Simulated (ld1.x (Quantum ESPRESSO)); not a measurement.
# Cm: generating and testing a PAW potential, part 2 of 2

Task: generate the file, and judge it by its errors in other configurations, its logarithmic derivatives, its ghosts and its cutoff.

ld1.x (Quantum ESPRESSO) 7.5; LDA (PW92), scalar-relativistic. The steps go on from the part before.

### 3 Transferability test

Contents of Cm.test.in:

```
 &input
   title='Cm', zed=96., rel=1, dft='PW', iswitch=2,
   config='[Rn] 5f7 6d1 7s2 7p0'
 /
 &test
   file_pseudo='Cm.UPF', nconf=10,
   configts(1)='5f7 6s2 6p6 6d1 7s2 7p0',
   configts(2)='5f7 6s2 6p6 6d1 7s1 7p0',
   configts(3)='5f7 6s2 6p6 6d1 7s0 7p0',
   configts(4)='5f7 6s2 6p6 6d0 7s0 7p0',
   configts(5)='5f8 6s2 6p6 6d1 7s0 7p0',
   configts(6)='5f6 6s2 6p6 6d2 7s2 7p0',
   configts(7)='5f7 6s2 6p6 6d1.5 7s1.5 7p0',
   configts(8)='5f7 6s2 6p6 6d0 7s2 7p1',
   configts(9)='5f7 6s2 6p6 6d1 7s2 7p0', lsdts(9)=1,
   configts(10)='5f7 6s2 6p6 6d1 7s1 7p0', lsdts(10)=1
 /
```

On the command line:

```sh
ld1.x < Cm.test.in > Cm.test.out
```

Cm.test.out, the pseudopotential blocks, each with the warnings that came before it:

```text
     ---------------------- Testing the pseudopotential ----------------------

     Cm
     scalar relativistic calculation

     atomic number is 96.00   valence charge is 18.00
     dft =SLA  PW   NOGX NOGC   lsd =0 sic =0 latt =0  beta=0.20 tr2=1.0E-14
     mesh =1295 r(mesh) = 100.54967 xmin = -7.00 dx = 0.01250

     n l     nl             e AE (Ry)        e PS (Ry)    De AE-PS (Ry)
     4 3     5F   1( 7.00)       -0.50877       -0.50873       -0.00005
     1 0     6S   1( 2.00)       -4.13670       -4.13668       -0.00001
     2 1     6P   1( 6.00)       -1.91858       -1.91857       -0.00001
     3 2     6D   1( 1.00)       -0.15998       -0.15998       -0.00001
     2 0     7S   1( 2.00)       -0.34579       -0.34578       -0.00000
     3 1     7P   1( 0.00)       -0.08682       -0.08682       -0.00000

     eps = 6.1E-15  iter = 10

     Etot =  -62420.739493 Ry,  -31210.369746 Ha, -849277.426047 eV
     Etotps = -1150.904323 Ry,    -575.452161 Ha,  -15658.851032 eV

     Ekin =     393.143131 Ry,     196.571565 Ha,    5348.984793 eV
     Encl =    -728.072426 Ry,    -364.036213 Ha,   -9905.929994 eV
     Ehrt =     173.799260 Ry,      86.899630 Ha,    2364.659393 eV
     Ecxc =    -989.774288 Ry,    -494.887144 Ha,  -13466.565225 eV
     (Ecc =     -91.955871 Ry,     -45.977935 Ha,   -1251.123357 eV)

     ---------------------- End of pseudopotential test ----------------------

     Warning: n=3, l=1 expected 1 nodes, found 0
     ---------------------- Testing the pseudopotential ----------------------

     Cm
     [...]
     n l     nl             e AE (Ry)        e PS (Ry)    De AE-PS (Ry)
     4 3     5F   1( 7.00)       -0.98632       -0.98077       -0.00554  !
     1 0     6S   1( 2.00)       -4.61581       -4.60951       -0.00630  !
     2 1     6P   1( 6.00)       -2.39627       -2.39141       -0.00486
     3 2     6D   1( 1.00)       -0.59477       -0.59257       -0.00219
     2 0     7S   1( 1.00)       -0.74837       -0.74659       -0.00178
     3 1     7P   1( 0.00)       -0.41354       -0.41354        0.00000

     eps = 8.4E-15  iter = 23

     Etot =  -62420.197119 Ry,  -31210.098559 Ha, -849270.046678 eV
     Etotps = -1150.362213 Ry,    -575.181106 Ha,  -15651.475245 eV
     dEtot_ae =       0.542374 Ry
     dEtot_ps =       0.542110 Ry,   Delta E=       0.000263 Ry

     [...]
     ---------------------- End of pseudopotential test ----------------------

     Warning: n=2, l=1 expected 0 nodes, found 1
     ---------------------- Testing the pseudopotential ----------------------

     Cm
     [...]
     n l     nl             e AE (Ry)        e PS (Ry)    De AE-PS (Ry)
     4 3     5F   1( 7.00)       -1.53576       -1.52153       -0.01423  !
     1 0     6S   1( 2.00)       -5.16790       -5.15112       -0.01678  !
     2 1     6P   1( 6.00)       -2.94396       -2.93129       -0.01266  !
     3 2     6D   1( 1.00)       -1.08722       -1.08368       -0.00353
     2 0     7S   1( 0.00)       -1.18715       -1.18098       -0.00617  !
     3 1     7P   1( 0.00)       -0.77565       -0.77565        0.00000

     eps = 4.2E-15  iter = 24

     Etot =  -62419.231350 Ry,  -31209.615675 Ha, -849256.906724 eV
     Etotps = -1149.399245 Ry,    -574.699623 Ha,  -15638.373409 eV
     dEtot_ae =       1.508142 Ry
     dEtot_ps =       1.505078 Ry,   Delta E=       0.003065 Ry

     [...]
     ---------------------- End of pseudopotential test ----------------------

     ---------------------- Testing the pseudopotential ----------------------

     Cm
     [...]
     n l     nl             e AE (Ry)        e PS (Ry)    De AE-PS (Ry)
     4 3     5F   1( 7.00)       -2.27498       -2.27735        0.00237
     1 0     6S   1( 2.00)       -5.91348       -5.91401        0.00052
     2 1     6P   1( 6.00)       -3.67016       -3.67096        0.00080
     3 2     6D   1( 0.00)       -1.71617       -1.72849        0.01233  !
     2 0     7S   1( 0.00)       -1.71882       -1.71774       -0.00107
     3 1     7P   1( 0.00)       -1.21169       -1.21169        0.00000

     eps = 2.0E-15  iter = 16

     Etot =  -62417.835599 Ry,  -31208.917800 Ha, -849237.916567 eV
     Etotps = -1147.999179 Ry,    -573.999589 Ha,  -15619.324532 eV
     dEtot_ae =       2.903893 Ry
     dEtot_ps =       2.905144 Ry,   Delta E=      -0.001251 Ry

     [...]
     ---------------------- End of pseudopotential test ----------------------

     BEWARE! Errors in PS-KS equations
     Warning: n=1, l=0 expected 0 nodes, found 1
     Warning: n=3, l=2 expected 0 nodes, found 1
     ---------------------- Testing the pseudopotential ----------------------

     Cm
     [...]
     n l     nl             e AE (Ry)        e PS (Ry)    De AE-PS (Ry)
     4 3     5F   1( 8.00)       -0.63769       -1.24524        0.60756  !
     1 0     6S   1( 2.00)       -4.28795       -4.91113        0.62318  !
     2 1     6P   1( 6.00)       -2.13090       -2.75137        0.62047  !
     3 2     6D   1( 1.00)       -0.45972       -0.45972        0.00000
     2 0     7S   1( 0.00)       -0.65553       -0.85219        0.19666  !
     3 1     7P   1( 0.00)       -0.35929       -0.35929        0.00000

     eps = 3.1E-15  iter = 20

     Etot =  -62420.305921 Ry,  -31210.152960 Ha, -849271.526999 eV
     Etotps = -1150.208065 Ry,    -575.104032 Ha,  -15649.377955 eV
     dEtot_ae =       0.433572 Ry
     dEtot_ps =       0.696258 Ry,   Delta E=      -0.262686 Ry

     [...]
     ---------------------- End of pseudopotential test ----------------------

     ---------------------- Testing the pseudopotential ----------------------

     Cm
     [...]
     n l     nl             e AE (Ry)        e PS (Ry)    De AE-PS (Ry)
     4 3     5F   1( 6.00)       -0.78823       -0.77704       -0.01119  !
     1 0     6S   1( 2.00)       -4.37782       -4.35319       -0.02463  !
     2 1     6P   1( 6.00)       -2.09625       -2.07567       -0.02058  !
     3 2     6D   1( 2.00)       -0.22366       -0.21741       -0.00626  !
     2 0     7S   1( 2.00)       -0.37667       -0.37081       -0.00585  !
     3 1     7P   1( 0.00)       -0.09336       -0.09336        0.00000

     eps = 4.5E-15  iter = 26

     Etot =  -62420.279837 Ry,  -31210.139918 Ha, -849271.172110 eV
     Etotps = -1150.447731 Ry,    -575.223865 Ha,  -15652.638781 eV
     dEtot_ae =       0.459656 Ry
     dEtot_ps =       0.456592 Ry,   Delta E=       0.003064 Ry

     [...]
     ---------------------- End of pseudopotential test ----------------------

     ---------------------- Testing the pseudopotential ----------------------

     Cm
     [...]
     n l     nl             e AE (Ry)        e PS (Ry)    De AE-PS (Ry)
     4 3     5F   1( 7.00)       -0.47941       -0.48143        0.00202
     1 0     6S   1( 2.00)       -4.10583       -4.10840        0.00258
     2 1     6P   1( 6.00)       -1.89010       -1.89201        0.00191
     3 2     6D   1( 1.50)       -0.14494       -0.14621        0.00127
     2 0     7S   1( 1.50)       -0.33606       -0.33663        0.00057
     3 1     7P   1( 0.00)       -0.08447       -0.08450        0.00003

     eps = 1.2E-15  iter = 21

     Etot =  -62420.645341 Ry,  -31210.322671 Ha, -849276.145051 eV
     Etotps = -1150.810307 Ry,    -575.405154 Ha,  -15657.571880 eV
     dEtot_ae =       0.094152 Ry
     dEtot_ps =       0.094016 Ry,   Delta E=       0.000136 Ry

     [...]
     ---------------------- End of pseudopotential test ----------------------

     BEWARE! Errors in PS-KS equations
     ---------------------- Testing the pseudopotential ----------------------

     Cm
     [...]
     n l     nl             e AE (Ry)        e PS (Ry)    De AE-PS (Ry)
     4 3     5F   1( 7.00)       -0.70400       -1.08651        0.38251  !
     1 0     6S   1( 2.00)       -4.33672       -4.71949        0.38277  !
     2 1     6P   1( 6.00)       -2.11029       -2.49229        0.38199  !
     3 2     6D   1( 0.00)       -0.29350       -0.29350        0.00000
     2 0     7S   1( 2.00)       -0.44681       -0.79204        0.34524  !
     3 1     7P   1( 1.00)       -0.14908       -0.14908        0.00000

     eps = 4.2E-15  iter = 25

     Etot =  -62420.632521 Ry,  -31210.316261 Ha, -849275.970626 eV
     Etotps = -1150.655146 Ry,    -575.327573 Ha,  -15655.460810 eV
     dEtot_ae =       0.106971 Ry
     dEtot_ps =       0.249177 Ry,   Delta E=      -0.142205 Ry

     [...]
     ---------------------- End of pseudopotential test ----------------------

     ---------------------- Testing the pseudopotential ----------------------

     Cm
     [...]
     n l     nl             e AE (Ry)        e PS (Ry)    De AE-PS (Ry)
     4 3     5F   1( 7.00)       -0.60220       -0.59591       -0.00629  !
     1 0     6S   1( 1.00)       -4.22856       -4.22290       -0.00565  !
     2 1     6P   1( 3.00)       -1.99030       -1.98742       -0.00288
     3 2     6D   1( 1.00)       -0.19076       -0.18936       -0.00140
     2 0     7S   1( 1.00)       -0.36473       -0.36353       -0.00120
     3 1     7P   1( 0.00)       -0.09365       -0.09365        0.00000
     4 3     5F   2( 0.00)       -0.32042       -0.31583       -0.00458
     1 0     6S   2( 1.00)       -3.95430       -3.95023       -0.00408
     2 1     6P   2( 3.00)       -1.77772       -1.77412       -0.00360
     3 2     6D   2( 0.00)       -0.10512       -0.10512        0.00000
     2 0     7S   2( 1.00)       -0.31060       -0.30973       -0.00087
     3 1     7P   2( 0.00)       -0.07374       -0.07357       -0.00017

     eps = 2.1E-15  iter = 25

     Etot =  -62421.253552 Ry,  -31210.626776 Ha, -849284.420186 eV
     Etotps = -1151.415563 Ry,    -575.707782 Ha,  -15665.806813 eV
     dEtot_ae =      -0.514060 Ry
     dEtot_ps =      -0.511240 Ry,   Delta E=      -0.002819 Ry

     [...]
     ---------------------- End of pseudopotential test ----------------------

     ---------------------- Testing the pseudopotential ----------------------

     Cm
     [...]
     n l     nl             e AE (Ry)        e PS (Ry)    De AE-PS (Ry)
     4 3     5F   1( 7.00)       -1.08042       -1.06973       -0.01069  !
     1 0     6S   1( 1.00)       -4.70725       -4.69702       -0.01023  !
     2 1     6P   1( 3.00)       -2.46941       -2.46300       -0.00641  !
     3 2     6D   1( 1.00)       -0.64009       -0.63740       -0.00269
     2 0     7S   1( 1.00)       -0.78490       -0.78158       -0.00333
     3 1     7P   1( 0.00)       -0.43515       -0.43515        0.00000
     4 3     5F   2( 0.00)       -0.79074       -0.78140       -0.00934  !
     1 0     6S   2( 1.00)       -4.42727       -4.41769       -0.00958  !
     2 1     6P   2( 3.00)       -2.24385       -2.23573       -0.00812  !
     3 2     6D   2( 0.00)       -0.49868       -0.49432       -0.00436
     2 0     7S   2( 0.00)       -0.66818       -0.66607       -0.00211
     3 1     7P   2( 0.00)       -0.36038       -0.35977       -0.00061

     eps = 8.9E-15  iter = 23

     Etot =  -62420.764846 Ry,  -31210.382423 Ha, -849277.770998 eV
     Etotps = -1150.927938 Ry,    -575.463969 Ha,  -15659.172333 eV
     dEtot_ae =      -0.025353 Ry
     dEtot_ps =      -0.023615 Ry,   Delta E=      -0.001738 Ry

     [...]
     ---------------------- End of pseudopotential test ----------------------
```

2 tests gave no usable energy difference (5f8 6s2 6p6 6d1 7s0 7p0; 5f7 6s2 6p6 6d0 7s2 7p1).

The tests as a table, with energies relative to 5f7 6s2 6p6 6d1 7s2 7p0. Spin-polarised rows fill open shells by Hund's rule and count from the unpolarised reference. A star marks tests that logged a warning.

```tsv
valence configuration	charge	ΔE all-electron (eV)	error AE − PS (meV)
5f7 6s2 6p6 6d1 7s1 7p0 *	+1	7.379	+3.6
5f7 6s2 6p6 6d1 7s0 7p0 *	+2	20.519	+42
5f7 6s2 6p6 6d0 7s0 7p0	+3	39.509	-17
5f6 6s2 6p6 6d2 7s2 7p0	0	6.254	+42
5f7 6s2 6p6 6d1.5 7s1.5 7p0	0	1.281	+1.9
5f7 6s2 6p6 6d1 7s2 7p0 (spin-polarised)	0	-6.994	-38
5f7 6s2 6p6 6d1 7s1 7p0 (spin-polarised)	+1	-0.345	-24
```

### 4 Does it scatter like the atom?

Taken from the files of the generation run. The phase is arctan(r·u′/u) with u = r·R, unwrapped, with energies in Ry. A pole is an energy at which the radial function vanishes at the test radius. The pseudo phase is shifted by a multiple of π to meet the all-electron one at the reference energy. Levels narrower than the energy grid can be missing from the poles. Left out: d, where the overlap operator is not positive , so their phases aren't trusted. The last column is the largest difference on the grid between −1 and +1 Ry.

| channel | radius (bohr) | reference (Ry) | poles AE | poles PS | window around the reference with phases within 0.05 rad (Ry) | largest difference near zero (rad) |
| --- | --- | --- | --- | --- | --- | --- |
| s | 4.50 | -0.35 | -4.13, 0.04, 2.88 | -4.13, 0.04, 3.02 | below 1.1 | 0.007 |
| p | 4.50 | -0.09 | -1.91, 0.81, 3.98 | -1.91, -1.03, 0.81, 3.69 | -1.0 to 1.9 | 0.002 |
| f | 4.50 | -0.51 | -0.51, 1.52, 4.15 | -0.51, 1.52, 4.15 | the whole range | 0.000 |

Phases (rad) along the scan:

| E (Ry) | s AE | s PS | p AE | p PS |
| --- | --- | --- | --- | --- |
| -6.00 | 1.477 | 1.477 | 1.478 | 4.619 |
| -5.48 | 1.472 | 1.472 | 1.473 | 4.615 |
| -4.96 | 1.467 | 1.467 | 1.468 | 4.609 |
| -4.44 | 1.460 | 1.460 | 1.462 | 4.603 |
| -3.92 | -1.689 | -1.689 | 1.454 | 4.596 |
| -3.40 | -1.700 | -1.699 | 1.444 | 4.586 |
| -2.88 | -1.713 | -1.713 | 1.432 | 4.574 |
| -2.36 | -1.731 | -1.731 | 1.414 | 4.555 |
| -1.84 | -1.760 | -1.760 | -1.731 | 1.411 |
| -1.32 | -1.815 | -1.815 | -1.785 | 1.355 |
| -0.80 | -1.993 | -1.993 | -1.871 | -1.868 |
| -0.28 | -4.345 | -4.345 | -2.226 | -2.225 |
| 0.24 | -4.797 | -4.796 | -4.354 | -4.353 |
| 0.76 | -5.005 | -4.997 | -4.698 | -4.697 |
| 1.28 | -6.298 | -6.136 | -4.828 | -4.829 |
| 1.80 | -7.618 | -7.590 | -5.042 | -5.065 |
| 2.32 | -7.780 | -7.766 | -6.924 | -7.184 |
| 2.84 | -7.850 | -7.836 | -7.669 | -7.712 |
| 3.36 | -7.904 | -7.885 | -7.788 | -7.815 |
| 3.88 | -7.970 | -7.934 | -7.845 | -7.873 |
| 4.40 | -8.129 | -8.010 | -7.889 | -7.930 |
| 4.92 | -9.803 | -8.236 | -7.939 | -8.032 |

### 5 Cutoff and ghost test in a Bessel basis

This step uses the generator's waves and projectors in a separate script. Basis: spherical Bessel functions vanishing at 20 bohr, q² up to the cutoff; potential fixed at the reference.

No cutoffs are read. The overlap operator is not positive in d (lowest eigenvalue -1.016), so the test is not defined there. Ghost test: ghost states, bound below the all-electron valence or empty levels of the same l: s at -138.1 eV, p at -14.0 eV (d not tested).

### 6 Summary of results

This closing draws on all 2 parts.

| quantity | value |
| --- | --- |
| cutoffs | not determined |
| bound ghosts | s at -138.09 eV, p at -13.99 eV |
| largest test error (AE − PS), unpolarised tests | +42 meV, for 5f7 6s2 6p6 6d1 7s0 7p0 (one of 4 tests with a warning) (2 tests unsolved) |
| largest phase difference near zero energy, channels read | 0.007 rad |
| lowest eigenvalue of the overlap (Bessel basis) | -1.016 (d) |
| density cutoff estimated by the generator | 478 Ry |

A bound ghost (s, p) makes it unfit for use: electrons can fall into a state that the atom doesn't have. The overlap operator is not positive definite in d, so a plane-wave run would break down once the basis is large enough. The worst unpolarised test, 5f7 6s2 6p6 6d1 7s0 7p0, is off by 42 meV on 20.5 eV; by total energies transferability rates as fair where solved. Of the tests 2 gave no usable energy difference, which is a warning in itself. No cutoffs are read. Near zero energy the phases of the channels with partial waves that could be evaluated agree within 0.007 rad. The pseudo curves have a pole with no partner nearby in the atom's: p at -1.03 Ry. These are tests on the free atom; a crystal test is still owed.

Time and hardware: the run behind this took 5.2 s (wall time) on one thread of Arm Neoverse V1. The machine was shared with other jobs.
